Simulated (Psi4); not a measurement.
# wB97X-V/6-311+G(d,p) run of [AlF4]− (fluoroaluminate)

Aim: the vertical ionisation energy of [AlF4]− (fluoroaluminate) at wB97X-V/6-311+G**, from 2 runs. 

The results are computed with Psi4 1.11.

4 further runs of the same task are left out: 3 that didn't finish, 1 set aside as unsound or not needed.

## (1) Starting point

The species is [AlF4]− (5 atoms), meant as a singlet with charge -1. SMILES: `[F][Al-]([F])([F])[F]`. Geometry: relaxed at PBE0-D4/def2-TZVPD.

Bond lengths: F1–Al2 1.689 Å, Al2–F3 1.689 Å, Al2–F4 1.689 Å, Al2–F5 1.689 Å. Angles: F1–Al2–F3 109.5°, F1–Al2–F4 109.5°, F1–Al2–F5 109.5°, F3–Al2–F4 109.5°, F3–Al2–F5 109.5°, F4–Al2–F5 109.5°.

## (2) A single-point energy at wB97X-V/6-311+G(d,p)

job.json

```json
{
 "schema_name": "qcschema_input",
 "schema_version": 1,
 "molecule": {
  "schema_name": "qcschema_molecule",
  "schema_version": 2,
  "symbols": ["F", "Al", "F", "F", "F"],
  "geometry": [-0.1918072, -0.55557948, 3.13694537, 0.0, 0.0, 0.0, -2.53790219, 1.69281666, -0.9376821, 0.06519555, -2.77770843, -1.57036241, 2.66432486, 1.64047125, -0.62890085],
  "molecular_charge": -1,
  "molecular_multiplicity": 1,
  "fix_symmetry": "c1"
 },
 "driver": "energy",
 "model": {
  "method": "wb97x-v",
  "basis": "6-311+G**"
 },
 "keywords": {
  "puream": true,
  "e_convergence": 1e-09,
  "d_convergence": 1e-08,
  "scf_type": "pk",
  "dft_radial_points": 99,
  "dft_spherical_points": 590
 }
}
```

Started as:

```bash
$ psi4 --qcschema job.json -n 1 --memory 2200MB
```

stdout:

```text
[...]
  Running in c1 symmetry.
[...]
  Nuclear repulsion =  239.890506116722207
[...]
  Multiplicity = 1
[...]
  Nalpha       = 25
  Nbeta        = 25
[...]
    Number of basis functions: 118
[...]
   @RKS iter   1:  -641.90373598355563   -1.33915e+00   7.89900e-03 DIIS/ADIIS
[...]
   @RKS iter  10:  -642.16635336425577   -3.33102e-11   4.41673e-09 DIIS
[...]
    Orbital Energies [Eh]
    ---------------------
    Doubly Occupied:
       1A    -55.872407     2A    -24.518597     3A    -24.518594
       4A    -24.518593     5A    -24.518592     6A     -4.061720
       7A     -2.606985     8A     -2.606985     9A     -2.606985
      10A     -1.085142    11A     -1.067411    12A     -1.067404
      13A     -1.067404    14A     -0.414161    15A     -0.365214
      16A     -0.365212    17A     -0.365211    18A     -0.331804
      19A     -0.331803    20A     -0.322422    21A     -0.322422
      22A     -0.322421    23A     -0.297527    24A     -0.297526
      25A     -0.297525
[...]
  @RKS Final Energy:  -642.16635336425577
   => Energetics <=
    Nuclear Repulsion Energy =            239.8905061167222073
    One-Electron Energy =               -1385.7476683721056361
    Two-Electron Energy =                 547.9692067033466856
    DFT Exchange-Correlation Energy =     -44.4876506750303591
    Empirical Dispersion Energy =           0.0000000000000000
    VV10 Nonlocal Energy =                  0.2092528628112987
    Total Energy =                       -642.1663533642557695
[...]
 Multipole Moments:
 ------------------------------------------------------------------------------------
     Multipole            Electronic (a.u.)      Nuclear  (a.u.)        Total (a.u.)
 ------------------------------------------------------------------------------------
 L = 1.  Multiply by 2.5417464519 to convert [e a0] to [Debye]
 Dipole X            :          0.0000851            0.0000076            0.0000927
 Dipole Y            :          0.0000180            0.0000000            0.0000180
 Dipole Z            :         -0.0000033           -0.0000000           -0.0000033
 Magnitude           :                                                    0.0000945
[...]
```

The result, in JSON:

```text
{
 "driver": "energy",
 "model": {
  "method": "wb97x-v",
  "basis": "6-311+G**"
 },
 "success": true,
 "return_result": -642.1663533642558,
 "properties": {
  "calcinfo_nbasis": 118,
  "calcinfo_nmo": 118,
  "calcinfo_nalpha": 25,
  "calcinfo_nbeta": 25,
  "calcinfo_natom": 5,
  "nuclear_repulsion_energy": 239.8905061167222,
  "return_energy": -642.1663533642558,
  "scf_one_electron_energy": -1385.7476683721056,
  "scf_two_electron_energy": 547.9692067033467,
  "scf_vv10_energy": 0.20925286281129868,
  "scf_xc_energy": -44.48765067503036,
  "scf_dipole_moment": [9.271857478632128e-05, 1.7980467062139738e-05, -3.333191871290886e-06],
  "scf_total_energy": -642.1663533642558,
  "scf_iterations": 10
 }
}
```

It took 2.2 min on 1 thread of Intel Xeon Platinum 8175M at 2.50GHz (Skylake/Cascade Lake), shared host; peak memory 0.88 GiB.

## (3) Doublet neutral AlF4, same level

alf4.dat

```
memory 2200 MB

molecule molecule1 {
  0 2
  F     -0.19180720    -0.55557948     3.13694537
  Al     0.00000000     0.00000000     0.00000000
  F     -2.53790219     1.69281666    -0.93768210
  F      0.06519555    -2.77770843    -1.57036241
  F      2.66432486     1.64047125    -0.62890085
  units bohr
  symmetry c1
}

set {
  basis 6-311+G**
  reference uks
  puream true
  e_convergence 1e-09
  d_convergence 1e-08
  scf_type pk
  dft_radial_points 99
  dft_spherical_points 590
  maxiter 100
}

e = energy("wb97x-v")
```

Started as:

```bash
$ psi4 -n 1 alf4.dat alf4.out
```

alf4.out:

```text
[...]
  Running in c1 symmetry.
[...]
  Nuclear repulsion =  239.890506116722207
[...]
  Multiplicity = 2
[...]
  Nalpha       = 25
  Nbeta        = 24
[...]
    Number of basis functions: 118
[...]
   @UKS iter   1:  -641.72897495296309   -1.16439e+00   5.48004e-03 ADIIS/DIIS
[...]
   @UKS iter  33:  -641.85522377828920   -2.87628e-11   7.69479e-09 DIIS
[...]
   @S^2 Observed:                7.580066150E-01
[...]
    Orbital Energies [Eh]
    ---------------------
    Alpha Occupied:
       1A    -56.140073     2A    -24.838177     3A    -24.838169
       4A    -24.786325     5A    -24.786299     6A     -4.329000
       7A     -2.874839     8A     -2.874243     9A     -2.873648
      10A     -1.385310    11A     -1.375635    12A     -1.335702
      13A     -1.328536    14A     -0.689915    15A     -0.656658
      16A     -0.655853    17A     -0.632873    18A     -0.624821
      19A     -0.617781    20A     -0.614986    21A     -0.591721
      22A     -0.585707    23A     -0.579274    24A     -0.574992
      25A     -0.554025
    Alpha Virtual:
[...]
  @UKS Final Energy:  -641.85522377828920
   => Energetics <=
    Nuclear Repulsion Energy =            239.8905061167222073
    One-Electron Energy =               -1372.2825152891191465
    Two-Electron Energy =                 534.5865969200941663
    DFT Exchange-Correlation Energy =     -44.2562416400535810
    Empirical Dispersion Energy =           0.0000000000000000
    VV10 Nonlocal Energy =                  0.2064301140670413
    Total Energy =                       -641.8552237782892007
[...]
 Multipole Moments:
 ------------------------------------------------------------------------------------
     Multipole            Electronic (a.u.)      Nuclear  (a.u.)        Total (a.u.)
 ------------------------------------------------------------------------------------
 L = 1.  Multiply by 2.5417464519 to convert [e a0] to [Debye]
 Dipole X            :         -0.2542994            0.0000076           -0.2542917
 Dipole Y            :         -0.1115894            0.0000000           -0.1115894
 Dipole Z            :         -0.2577740           -0.0000000           -0.2577740
 Magnitude           :                                                    0.3788983
[...]
```

It took 7 min on 1 thread of Intel Xeon Platinum 8175M at 2.50GHz (Skylake/Cascade Lake), shared host; peak memory 0.88 GiB.

## (4) Outcome

Level: wB97X-V/6-311+G**.

| quantity | value |
| --- | --- |
| singlet [AlF4]−: total energy | -642.16635 Eh |
| singlet [AlF4]−: HOMO energy | -8.10 eV |
| singlet [AlF4]−: LUMO energy | 5.00 eV |
| singlet [AlF4]−: HOMO–LUMO gap (to an unbound level, set by the basis) | 13.09 eV |
| doublet neutral AlF4: total energy | -641.85522 Eh |
| doublet neutral AlF4: dipole moment | 0.96 D |
| doublet neutral AlF4: HOMO energy (highest over α and β) | -14.07 eV |
| doublet neutral AlF4: LUMO energy (lowest over α and β) | -8.86 eV |
| doublet neutral AlF4: ⟨S²⟩ | 0.758 |
| vertical detachment energy (to the doublet neutral) | 8.466 eV |

**Reading.** The vertical ionisation energy comes to 8.47 eV (195 kcal/mol). −ε(HOMO) before ionisation, 8.10 eV, is 0.37 eV below this ionisation energy.
